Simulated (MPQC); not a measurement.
# UB3LYP/aug-cc-pVTZ run of OH (SMILES [OH])

Aim: the electronic atomisation energy of OH at UB3LYP/aug-cc-pVTZ, from 3 runs. 

Program for the calculation: MPQC 2.3.1.

12 further runs of the same task are left out: 1 that didn't finish, 11 set aside as unsound or not needed.

### 1 The system as given

The species is OH (2 atoms), meant as a doublet with charge 0. SMILES: `[OH]`. Geometry: relaxed at PBE0-D4/def2-TZVP.

Bond lengths: O1–H2 0.973 Å.

### 2 The energy at UB3LYP/aug-cc-pVTZ

job.in reads:

```
% emacs should use -*- KeyVal -*- mode
molecule<Molecule>: (
   symmetry = c1
   unit = angstrom
   { atoms geometry } = {
      O  [ 0.415880      -0.133150       0.214550 ]
      H  [ -0.415880       0.133150      -0.214550 ]
   }
)
basis<GaussianBasisSet>: (
   name = "aug-cc-pVTZ"
   molecule = $:molecule
   basisdir = "."
   puream = yes
)
mpqc: (
   checkpoint = no
   savestate = no
   restart = no
   do_energy = yes
   do_gradient = no
   optimize = no
   mole<UKS>: (
      molecule = $:molecule
      basis = $:basis
      total_charge = 0
      multiplicity = 2
      memory = 1000000000
      print_evals = yes
      print_npa = yes
      maxiter = 120
      value_accuracy = 1e-08
      functional<StdDenFunctional>: ( name = "B3LYP" )
      integrator<RadialAngularIntegrator>: ( grid = xfine )
      guess_wavefunction<HSOSHF>: (
         molecule = $:molecule
         total_charge = 0
         multiplicity = 2
         memory = 1000000000
         value_accuracy = 1e-3
         basis<GaussianBasisSet>: (
            name = "STO-3G"
            molecule = $:molecule
         )
         guess_wavefunction<ExtendedHuckelWfn>: (
            molecule = $:molecule
            total_charge = 0
            multiplicity = 2
            basis<GaussianBasisSet>: (
               name = "STO-3G"
               molecule = $:molecule
            )
         )
      )
   )
)
```

The basis set aug-cc-pVTZ is read from a file made from the Basis Set Exchange's data (not shown).

Started as:

```bash
$ mpqc job.in > job.out
```

The program printed:

```text
MPQC: Massively Parallel Quantum Chemistry
[...]
      HSOSSCF::init: total charge = 0
[...]
      iter     1 energy =  -65.5391209983 delta = 7.93035e-01
[...]
  Integrated electron density error = -0.000001208953
  iter     1 energy =  -75.5048452920 delta = 8.25663e-02
  Integrated electron density error = 0.000071380077
  iter     2 energy =  -75.7575244617 delta = 3.23294e-02
[...]
  Integrated electron density error = 0.000000074954
  iter    13 energy =  -75.7685945419 delta = 2.21738e-07
  Integrated electron density error = 0.000000074976
  iter    14 energy =  -75.7685945419 delta = 8.18468e-08
  Integrated electron density error = 0.000000074981
  iter    15 energy =  -75.7685945419 delta = 3.01368e-08
  Integrated electron density error = 0.000000074981
  iter    16 energy =  -75.7685945419 delta = 1.13011e-08
[...]
  <S^2>      = 0.752647
  total scf energy =  -75.7685945419
Value of the MolecularEnergy:  -75.7685945419
[...]
        symmetry = c1
[...]
        nbasis = 69
[...]
      nalpha = 5
      nbeta = 4
[...]
```

Wall time 29 s (1 thread of Arm Neoverse N1, shared host); peak memory 0.44 GiB.

### 3 The H atom

job.in reads:

```
molecule<Molecule>: (
  symmetry = c1
  unit = angstrom
  { atoms geometry } = {
    H  [ 0.000000 0.000000 0.000000 ]
  }
)
basis<GaussianBasisSet>: (
  name = "aug-cc-pVTZ"
  molecule = $:molecule
  basisdir = "."
  puream = yes
)
mpqc: (
  checkpoint = no
  savestate = no
  restart = no
  do_energy = yes
  do_gradient = no
  optimize = no
  mole<UKS>: (
    molecule = $:molecule
    basis = $:basis
    total_charge = 0
    multiplicity = 2
    memory = 1000000000
    print_evals = yes
    print_npa = yes
    maxiter = 120
    value_accuracy = 1e-08
    functional<StdDenFunctional>: ( name = "B3LYP" )
    integrator<RadialAngularIntegrator>: ( grid = xfine )
    guess_wavefunction<HSOSHF>: (
      molecule = $:molecule
      total_charge = 0
      multiplicity = 2
      memory = 1000000000
      value_accuracy = 1e-3
      basis<GaussianBasisSet>: (
        name = "STO-3G"
        molecule = $:molecule
      )
      guess_wavefunction<ExtendedHuckelWfn>: (
        molecule = $:molecule
        total_charge = 0
        multiplicity = 2
        basis<GaussianBasisSet>: (
          name = "STO-3G"
          molecule = $:molecule
        )
      )
    )
  )
)
```

The basis set aug-cc-pVTZ is read from a file made from the Basis Set Exchange's data (not shown).

Run the same way, it converges to -0.50226 Eh (log not shown).

### 4 The O atom

job.in reads:

```
% O
molecule<Molecule>: (
   symmetry = c1
   unit = angstrom
   { atoms geometry } = {
      O  [ 0.000000 0.000000 0.000000 ]
   }
)
basis<GaussianBasisSet>: (
   name = "aug-cc-pVTZ"
   molecule = $:molecule
   basisdir = "."
   puream = yes
)
mpqc: (
   checkpoint = no
   savestate = no
   restart = no
   do_energy = yes
   do_gradient = no
   optimize = no
   mole<UKS>: (
      molecule = $:molecule
      basis = $:basis
      total_charge = 0
      multiplicity = 3
      memory = 1000000000
      print_evals = yes
      print_npa = yes
      maxiter = 120
      value_accuracy = 1e-08
      functional<StdDenFunctional>: ( name = "B3LYP" )
      integrator<RadialAngularIntegrator>: ( grid = xfine )
      guess_wavefunction<UHF>: (
         molecule = $:molecule
         total_charge = 0
         multiplicity = 3
         memory = 1000000000
         value_accuracy = 1e-3
         basis<GaussianBasisSet>: (
            name = "STO-2G"
            molecule = $:molecule
         )
      )
   )
)
```

The basis set aug-cc-pVTZ is read from a file made from the Basis Set Exchange's data (not shown).

Run the same way, it converges to -75.09418 Eh (log not shown).

### 5 Outcome

At UB3LYP/aug-cc-pVTZ:

| quantity | value |
| --- | --- |
| molecule: total energy | -75.76859 Eh |
| molecule: ⟨S²⟩ | 0.753 |
| H atom: total energy | -0.50226 Eh |
| H atom: ⟨S²⟩ | 0.750 |
| O atom: total energy | -75.09418 Eh |
| O atom: ⟨S²⟩ | 2.004 |
| electronic atomisation energy | 4.685 eV |

What this shows: Taking the molecule apart into free atoms costs 4.68 eV (108 kcal/mol), before zero-point energy and without spin-orbit coupling.
